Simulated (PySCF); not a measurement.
**Li2H2S2 ((LiSH)2 ring) at 5 levels**

We compute a comparison of 5 runs (HF/3-21G, PBE/3-21G, B3LYP/6-31G*, PBE0/def2-SVPD, CCSD/6-311+G**) of Li2H2S2 ((LiSH)2 ring). 

The results are computed with PySCF 2.14.0.

## Step 1: The system as given

Li2H2S2: 6 atoms, total charge 0, spin state singlet. The shape comes from GFN2-xTB, which is rough for such elements, and wasn't checked as a minimum.

Bond lengths: Li1–S2 2.329 Å, S2–Li3 2.329 Å, Li1–S4 2.329 Å, Li3–S4 2.328 Å, S2–H5 1.316 Å, S4–H6 1.316 Å. Angles: Li1–S2–Li3 74.6°, S2–Li1–S4 103.2°, S2–Li3–S4 103.2°, Li1–S4–Li3 74.6°, Li1–S2–H5 116.8°, Li3–S2–H5 116.7°, Li1–S4–H6 116.8°, Li3–S4–H6 116.8°.

## Step 2: Energy and forces at HF/3-21G (run 1)

The input, run.py:

```python
# (LiSH)2 ring
from pyscf import gto, scf

mol = gto.M(
    atom='''
Li   0.647970  -0.742730  -1.015240
S    1.657250   0.241650   0.838350
Li  -0.629030   0.575350   1.127910
S   -1.581330  -0.932830  -0.368780
H    2.388990   1.313420   0.617290
H   -2.483840  -0.454860  -1.199530
''',
    charge=0,
    basis='3-21g',
    verbose=4,
    max_memory=1860,
)

mf = scf.RHF(mol)
mf.conv_tol = 1e-10
mf.kernel()
if not mf.converged:
    mf = mf.newton().run(mf.mo_coeff, mf.mo_occ)

e_tot = mf.e_tot
print('E = %.10f Eh' % e_tot)
grad = mf.nuc_grad_method().kernel()
mf.analyze()
```

Run with:

```sh
OMP_NUM_THREADS=1 python run.py
```

Log:

```text
PySCF version 2.14.0

[... 77 lines left out ...]
Two-electron Coulomb Energy =          465.886554018692266
[... 8 lines left out ...]
MO #6   energy= -6.52541414730659  occ= 2
[... 6 lines left out ...]
MO #13  energy= -0.909431199467653 occ= 2
[... 6 lines left out ...]
MO #20  energy= -0.334770484200386 occ= 2
[... 6 lines left out ...]
MO #27  energy= 0.110655095805419  occ= 0
[... 6 lines left out ...]
MO #34  energy= 0.304126595531146  occ= 0
[... 6 lines left out ...]
MO #41  energy= 0.801138129130833  occ= 0
[... 6 lines left out ...]
MO #48  energy= 1.27886949708509   occ= 0
[... 57 lines left out ...]
Dipole moment(X, Y, Z, Debye): -0.35759,  3.26946, -2.22441
```

Wall time 1.4 s (1 thread of Intel Xeon Platinum 8375C at 2.90GHz (Ice Lake), shared host); peak memory 0.12 GiB.

## Step 3: Energy and gradient at PBE/3-21G (run 2)

The input, calc.py:

```python
import pyscf.grad
from pyscf import gto, dft

mol = gto.M(
    atom='''
Li   0.647970  -0.742730  -1.015240
S    1.657250   0.241650   0.838350
Li  -0.629030   0.575350   1.127910
S   -1.581330  -0.932830  -0.368780
H    2.388990   1.313420   0.617290
H   -2.483840  -0.454860  -1.199530
''',
    verbose=3,
    spin=0,
    max_memory=1860,
    basis='3-21g',
)

mf = dft.RKS(mol, xc='pbe')
mf.conv_tol = 1e-10
mf.grids.level = 5
mf.kernel()
if not mf.converged:
    mf = mf.newton().run(mf.mo_coeff, mf.mo_occ)

etot = mf.e_tot
print('Final energy', etot)
grad = mf.Gradients().kernel()
dip = mf.dip_moment()
pop, q = mf.mulliken_pop()
```

Run with:

```sh
OMP_NUM_THREADS=1 python calc.py
```

Log:

```text
converged SCF energy = -808.319922464416
Final energy -808.3199224644163
--------------- RKS gradients ---------------
         x                y                z
0 Li    -0.0006165962     0.0003098384     0.0013711040
1 S     0.0141308729     0.0246572831    -0.0066967940
2 Li     0.0007189677    -0.0010697790    -0.0008924851
3 S    -0.0182467713     0.0128805079    -0.0187572475
4 H    -0.0162474802    -0.0250320857     0.0056908197
5 H     0.0202643077    -0.0117498906     0.0192914352
----------------------------------------------
Dipole moment(X, Y, Z, Debye): -0.31979,  2.92413, -1.98952
 ** Mulliken pop  **
pop of  0 Li 1s           1.97888
pop of  0 Li 2s           0.17441
pop of  0 Li 3s           0.08183
pop of  0 Li 2px          0.16389
pop of  0 Li 2py          0.07896
pop of  0 Li 2pz          0.06754
pop of  0 Li 3px          0.00117
pop of  0 Li 3py          0.00658
pop of  0 Li 3pz         -0.02056
pop of  1 S 1s            1.99841
pop of  1 S 2s            1.95399
pop of  1 S 3s            1.00858
pop of  1 S 4s            0.94537
pop of  1 S 2px           1.95713
pop of  1 S 2py           1.95550
pop of  1 S 2pz           1.95951
pop of  1 S 3px           0.84396
pop of  1 S 3py           0.78724
pop of  1 S 3pz           0.88783
pop of  1 S 4px           0.72059
pop of  1 S 4py           0.62646
pop of  1 S 4pz           0.92160
pop of  2 Li 1s           1.97889
pop of  2 Li 2s           0.17446
pop of  2 Li 3s           0.08177
pop of  2 Li 2px          0.16185
pop of  2 Li 2py          0.05840
pop of  2 Li 2pz          0.09036
pop of  2 Li 3px          0.00091
pop of  2 Li 3py          0.00450
pop of  2 Li 3pz         -0.01826
pop of  3 S 1s            1.99841
pop of  3 S 2s            1.95399
pop of  3 S 3s            1.00858
pop of  3 S 4s            0.94529
pop of  3 S 2px           1.95595
pop of  3 S 2py           1.95939
pop of  3 S 2pz           1.95681
pop of  3 S 3px           0.81671
pop of  3 S 3py           0.87711
pop of  3 S 3pz           0.82523
pop of  3 S 4px           0.63433
pop of  3 S 4py           0.91143
pop of  3 S 4pz           0.72302
pop of  4 H 1s            0.45223
pop of  4 H 2s            0.44878
pop of  5 H 1s            0.45220
pop of  5 H 2s            0.44879
 ** Mulliken atomic charges  **
charge of    0Li =      0.46730
charge of    1S =     -0.56617
charge of    2Li =      0.46711
charge of    3S =     -0.56624
charge of    4H =      0.09898
charge of    5H =      0.09901
```

Run time: 6.9 s. Hardware: 1 thread of Intel Xeon Platinum 8375C at 2.90GHz (Ice Lake), shared host; peak memory 0.51 GiB.

Runs 3 to 4 aren't shown in full; the table further down has their settings and results.

## Step 4: The energy at CCSD/6-311+G(d,p) (run 5)

The input, input.py:

```python
# (LiSH)2 ring
from pyscf import gto, cc

mol = gto.M(
    atom='''
Li     0.647970    -0.742730    -1.015240
S      1.657250     0.241650     0.838350
Li    -0.629030     0.575350     1.127910
S     -1.581330    -0.932830    -0.368780
H      2.388990     1.313420     0.617290
H     -2.483840    -0.454860    -1.199530
''',
    charge=0,
    max_memory=1860,
    verbose=3,
    basis='6-311+g**',
)

calc0 = mol.RHF()
calc0.conv_tol = 1e-10
calc0.kernel()
if not calc0.converged:
    calc0 = calc0.newton().run(calc0.mo_coeff, calc0.mo_occ)

mycc = cc.CCSD(calc0, frozen=10)
mycc.kernel()
etot = mycc.e_tot
print('E(%s) = %.9f' % ('CCSD', etot))
calc0.analyze()
```

Run with:

```sh
OMP_NUM_THREADS=1 python input.py
```

Log:

```text
converged SCF energy = -811.300410474103
[... 6 lines left out ...]
MO #4   energy= -8.89733467777181  occ= 2
[... 13 lines left out ...]
MO #18  energy= -0.355799338767707 occ= 2
[... 13 lines left out ...]
MO #32  energy= 0.0732416869033923 occ= 0
[... 13 lines left out ...]
MO #46  energy= 0.191574555593746  occ= 0
[... 13 lines left out ...]
MO #60  energy= 0.524815820494947  occ= 0
[... 13 lines left out ...]
MO #74  energy= 0.729007263143451  occ= 0
[... 13 lines left out ...]
MO #88  energy= 1.33546140384175   occ= 0
[... 13 lines left out ...]
MO #102 energy= 2.5249063450647    occ= 0
[... 13 lines left out ...]
MO #116 energy= 192.475863098979   occ= 0
[... 7 lines left out ...]
Dipole moment(X, Y, Z, Debye): -0.27932,  2.55663, -1.73982
```

Run time: 17 s. Hardware: 1 thread of Intel Xeon Platinum 8375C at 2.90GHz (Ice Lake), shared host; peak memory 0.85 GiB.

## Step 5: The series

| run | level | integration grid | Cartesian functions | energy (Eh) | dipole moment (D) of the reference | HOMO energy (eV) | LUMO energy (eV) | wall time |
| --- | --- | --- | --- | --- | --- | --- | --- | --- |
| 1 | HF/3-21G | – | no | -807.264164 | 3.97 | -9.11 | 0.53 | 1.4 s |
| 2 | PBE/3-21G | 5 | no | -808.319922 | 3.55 | -5.18 | -1.41 | 6.9 s |
| 3 | B3LYP/6-31G* (Cartesian functions) | 5 | yes | -812.779932 | 2.95 | -6.05 | -0.97 | 16 s |
| 4 | PBE0/def2-SVPD | 5 | no | -812.213897 | 2.55 | -6.44 | -0.82 | 17 s |
| 5 | CCSD/6-311+G** | – | no | -811.664893 | 3.11 | -9.04 | 0.09 | 17 s |

## Step 6: Results

| quantity | value |
| --- | --- |
| run 5: total energy | -811.66489 Eh |
| run 5: dipole moment (Hartree–Fock density) | 3.11 D |
| run 5: HOMO energy (Hartree–Fock orbitals) | -9.04 eV |
| run 5: LUMO energy (Hartree–Fock orbitals) | 0.09 eV |
| run 5: HOMO–LUMO gap (Hartree–Fock orbitals) | 9.14 eV |
| run 5: correlation energy (10 core orbitals frozen) | -364.5 mEh |
| run 5: T1 diagnostic | 0.009 |

What this shows: Over runs 1, 2, 3, 4 the dipole moment (its size) runs from 2.55 D (PBE0/def2-SVPD) to 3.97 D (HF/3-21G). The two ends differ in method and basis. Over runs 1, 2, 3, 4 the HOMO–LUMO gap runs from 3.77 eV (PBE/3-21G) to 9.64 eV (HF/3-21G). Exact exchange widens orbital gaps. Totals of different functionals can't be ranked against each other. All runs together took 58 s, the longest 17 s.
